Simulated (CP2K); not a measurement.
**BSiNH6O (SMILES NB(O)[SiH3]) at PM6**

Aim: the vertical ionisation energy of BSiNH6O at PM6, from 2 runs. 

The results are computed with CP2K 2026.2.

5 further runs of the same task are left out: 1 that didn't finish, 4 set aside as unsound or not needed.

## Step 1: The molecule

BSiNH6O has 10 atoms, charge 0, and is taken as a singlet. As SMILES, `NB(O)[SiH3]`. The coordinates come from a GFN2-xTB relaxation. This is one conformer, not always the lowest.

Bond lengths: N1–B2 1.399 Å, B2–O3 1.370 Å, B2–Si4 1.973 Å, N1–H5 1.007 Å, N1–H6 1.003 Å, O3–H7 0.955 Å, Si4–H8 1.473 Å, Si4–H9 1.471 Å, Si4–H10 1.476 Å. Some angles: N1–B2–O3 114.2°, N1–B2–Si4 121.3°, O3–B2–Si4 124.5°, B2–N1–H5 121.7°, B2–N1–H6 124.8°, B2–O3–H7 116.3°, B2–Si4–H8 113.8°, B2–Si4–H9 114.7°, B2–Si4–H10 113.3°, H5–N1–H6 113.4°.

## Step 2: Energy and gradient at PM6

File job.inp:

```
&GLOBAL
    PROJECT job
    RUN_TYPE ENERGY_FORCE
    PRINT_LEVEL MEDIUM
&END GLOBAL
&FORCE_EVAL
    METHOD QS
    &DFT
        ! Quickstep
        &QS
            METHOD PM6
            EPS_DEFAULT 1.0E-10
            &SE
                &COULOMB
                    CUTOFF [angstrom] 50
                    RC_RANGE [angstrom] 0
                &END COULOMB
                &EXCHANGE
                    CUTOFF [angstrom] 50
                    RC_RANGE [angstrom] 0
                &END EXCHANGE
            &END SE
        &END QS
        ! cluster boundary conditions
        &POISSON
            PERIODIC NONE
            POISSON_SOLVER ANALYTIC
        &END POISSON
        &SCF
            SCF_GUESS ATOMIC
            EPS_SCF 1.0E-06
            MAX_SCF 100
            ADDED_MOS 4
            &DIAGONALIZATION
                ALGORITHM STANDARD
            &END DIAGONALIZATION
            &MIXING
                METHOD DIRECT_P_MIXING
                ALPHA 0.4
            &END MIXING
        &END SCF
        &PRINT
            &MOMENTS
                PERIODIC F
                REFERENCE COM
                MAX_MOMENT 1
            &END MOMENTS
            &MO ON
                ENERGIES T
                OCCUPATION_NUMBERS T
                NDIGITS 6
                &EACH
                    QS_SCF 0
                &END EACH
                ADD_LAST NUMERIC
            &END MO
            &HIRSHFELD OFF
            &END HIRSHFELD
        &END PRINT
    &END DFT
    ! atoms, cell and kinds
    &SUBSYS
        ! box in angstrom
        &CELL
            ABC 19.7 20.3 19
            PERIODIC NONE
        &END CELL
        &COORD
            SCALED T
            N    0.46373959   0.57041429   0.45031711
            B    0.50084061   0.51552611   0.47271921
            O    0.56696396   0.51486502   0.45040868
            Si   0.45856904   0.44585074   0.53037289
            H    0.48475736   0.60579606   0.42025658
            H    0.41475888   0.57876256   0.46172921
            H    0.59368782   0.47802217   0.46481816
            H    0.42462538   0.39420394   0.48877500
            H    0.40631218   0.46921823   0.57974342
            H    0.50777563   0.40931084   0.57408395
        &END COORD
    &END SUBSYS
    &PRINT
        &FORCES ON
        &END FORCES
    &END PRINT
&END FORCE_EVAL
```

The run is started by

```
$ OMP_NUM_THREADS=1 cp2k.psmp -i job.inp > job.out 2>&1
```

The log of the run (excerpt; [...] marks lines left out):

```text
CP2K| version string:                                       CP2K version 2026.2
[...]
 GLOBAL| Method name                                                        CP2K
[...]
 GLOBAL| Run type                                                   ENERGY_FORCE
[...]
                             - Atoms:                                         10
[...]
                             - Spherical basis functions:                     27
[...]
 Number of electrons:                                                         24
[...]
     1 P_Mix/Diag. 0.40E+00    0.0     0.75693540       -19.0650451592 -1.91E+01
[...]
    17 DIIS/Diag.  0.24E-06    0.0     0.00000052       -25.0442723288 -8.80E-12
  *** SCF run converged in    17 steps ***
  Core-core repulsion energy [eV]:                           1309.05781354253963
  Core Hamiltonian energy [eV]:                             -1097.40230318964814
  Two-electron integral energy [eV]:                        -1786.28963620223772
  Electronic energy [eV]:                                   -1990.54712129076711
  Total energy [eV]:                                         -681.48930774822747
  Atomic reference energy [eV]:                               679.14910951618106
  Heat of formation [kcal/mol]:                               -53.96625754196858
[...]
 SE_DIPOLE| Moment [Debye]          0.76479733      -0.46451096       0.01250457
 SE_DIPOLE| Derivative [a.u.]       0.00000000       0.00000000       0.00000000
 ENERGY| Total FORCE_EVAL ( QS ) energy [hartree]            -25.044272328841679
 FORCES| Atomic forces [hartree/bohr]
 FORCES|   Atom     x               y               z               |f|
 FORCES|      1 -3.77440578E-03  1.77496063E-02 -9.37301146E-03   2.04242015E-02
 FORCES|      2 -1.11276691E-02  7.72983099E-03 -1.05363077E-03   1.35899023E-02
 FORCES|      3  2.41037616E-02  2.62869079E-03 -9.47796337E-03   2.60333081E-02
 FORCES|      4 -1.70560314E-02 -3.00525442E-02  2.34210765E-02   4.17445858E-02
 FORCES|      5  1.65032790E-04 -2.35661036E-03  1.44870699E-03   2.77120915E-03
 FORCES|      6  3.93610770E-03 -2.82025439E-03  4.29205680E-04   4.86117231E-03
 FORCES|      7  2.82707792E-03  2.44785041E-03 -2.38427898E-03   4.43498901E-03
 FORCES|      8 -2.02952065E-03 -2.22042983E-03 -7.99448463E-03   8.54172390E-03
 FORCES|      9 -4.29485718E-03  6.78357556E-03  3.11718382E-03   8.61275395E-03
 FORCES|     10  7.25050403E-03  1.10284772E-04  1.86719626E-03   7.48788310E-03
 FORCES| Sum     2.53269627E-16 -5.55111512E-17 -3.98986399E-16
 FORCES| Total atomic force                                       4.75833100E-16
[...]
```

Run time: 1.3 s. Hardware: 1 thread of Intel Xeon Platinum 8259CL at 2.50GHz (Skylake/Cascade Lake), shared host; peak memory 0.19 GiB.

## Step 3: The doublet cation at the same level

File gas.inp:

```
&GLOBAL
   PROJECT_NAME gas
   RUN_TYPE ENERGY_FORCE
   PRINT_LEVEL MEDIUM
&END GLOBAL
&FORCE_EVAL
   METHOD QS
   &DFT
      CHARGE 1
      MULTIPLICITY 2
      UKS T
      # Quickstep
      &QS
         METHOD PM6
         EPS_DEFAULT 1.0E-10
         &SE
            &COULOMB
               CUTOFF [angstrom] 50
               RC_RANGE [angstrom] 0
            &END COULOMB
            &EXCHANGE
               CUTOFF [angstrom] 50
               RC_RANGE [angstrom] 0
            &END EXCHANGE
         &END SE
      &END QS
      # cluster boundary conditions
      &POISSON
         PERIODIC NONE
         POISSON_SOLVER ANALYTIC
      &END POISSON
      &SCF
         SCF_GUESS ATOMIC
         EPS_SCF 1.0E-06
         MAX_SCF 150
         &DIAGONALIZATION
            ALGORITHM STANDARD
         &END DIAGONALIZATION
         &MIXING
            METHOD DIRECT_P_MIXING
            ALPHA 0.4
         &END MIXING
      &END SCF
      &PRINT
         &MOMENTS
            PERIODIC F
            REFERENCE COM
            MAX_MOMENT 1
         &END MOMENTS
         &MO ON
            ENERGIES T
            OCCUPATION_NUMBERS T
            NDIGITS 6
            &EACH
               QS_SCF 0
            &END EACH
            ADD_LAST NUMERIC
         &END MO
         &HIRSHFELD OFF
         &END HIRSHFELD
      &END PRINT
   &END DFT
   # atoms, cell and kinds
   &SUBSYS
      &CELL
         ABC 19.7 20.3 19
         PERIODIC NONE
      &END CELL
      &COORD
         SCALED T
         N    0.46373959   0.57041429   0.45031711
         B    0.50084061   0.51552611   0.47271921
         O    0.56696396   0.51486502   0.45040868
         Si   0.45856904   0.44585074   0.53037289
         H    0.48475736   0.60579606   0.42025658
         H    0.41475888   0.57876256   0.46172921
         H    0.59368782   0.47802217   0.46481816
         H    0.42462538   0.39420394   0.48877500
         H    0.40631218   0.46921823   0.57974342
         H    0.50777563   0.40931084   0.57408395
      &END COORD
   &END SUBSYS
   &PRINT
      &FORCES ON
      &END FORCES
   &END PRINT
&END FORCE_EVAL
```

The run is started by

```
$ OMP_NUM_THREADS=1 cp2k.psmp -i gas.inp > gas.out 2>&1
```

The log of the run (excerpt; [...] marks lines left out):

```text
CP2K| version string:                                       CP2K version 2026.2
[...]
 GLOBAL| Method name                                                        CP2K
[...]
 GLOBAL| Run type                                                   ENERGY_FORCE
[...]
                             - Atoms:                                         10
[...]
                             - Spherical basis functions:                     27
[...]
 Number of electrons:                                                         12
[...]
     1 P_Mix/Diag. 0.40E+00    0.0     0.37516023       -18.7385580755 -1.87E+01
[...]
    22 DIIS/Diag.  0.13E-06    0.0     0.00000088       -24.7048357681 -1.92E-13
  *** SCF run converged in    22 steps ***
  Core-core repulsion energy [eV]:                           1309.05781354253963
  Core Hamiltonian energy [eV]:                             -1070.06933766433622
  Two-electron integral energy [eV]:                        -1822.48249015215811
  Electronic energy [eV]:                                   -1981.31058274041538
  Total energy [eV]:                                         -672.25276919787564
  Atomic reference energy [eV]:                               679.14910951618106
  Heat of formation [kcal/mol]:                               159.03339837552340
[...]
 SE_DIPOLE| Moment [Debye]          0.94853223       0.37507690      -0.54846632
 SE_DIPOLE| Derivative [a.u.]       0.00000000       0.00000000       0.00000000
 ENERGY| Total FORCE_EVAL ( QS ) energy [hartree]            -24.704835768061358
[...]
```

Wall time 1.4 s (1 thread of Intel Xeon Platinum 8259CL at 2.50GHz (Skylake/Cascade Lake), shared host); peak memory 0.19 GiB.

## Step 4: Results

At PM6:

| quantity | value |
| --- | --- |
| singlet BSiNH6O: total energy | -25.04427 Eh |
| singlet BSiNH6O: dipole moment | 0.89 D |
| singlet BSiNH6O: HOMO energy | -9.44 eV |
| singlet BSiNH6O: LUMO energy | -0.16 eV |
| singlet BSiNH6O: HOMO–LUMO gap | 9.29 eV |
| singlet BSiNH6O: heat of formation at this unrelaxed shape | -54.0 kcal/mol |
| singlet BSiNH6O: largest force on an atom | 2.147 eV/Å |
| doublet cation: total energy | -24.70484 Eh |
| doublet cation: HOMO energy (highest over α and β) | -15.63 eV |
| doublet cation: heat of formation at this unrelaxed shape | 159.0 kcal/mol |
| doublet cation: largest force on an atom | 5.192 eV/Å |
| vertical ionisation energy (to the doublet cation) | 9.237 eV |

The vertical ionisation energy comes to 9.24 eV (891 kJ/mol). The largest force (singlet BSiNH6O) is 2.15 eV/Å: the shape isn't a stationary point for this species at this level.
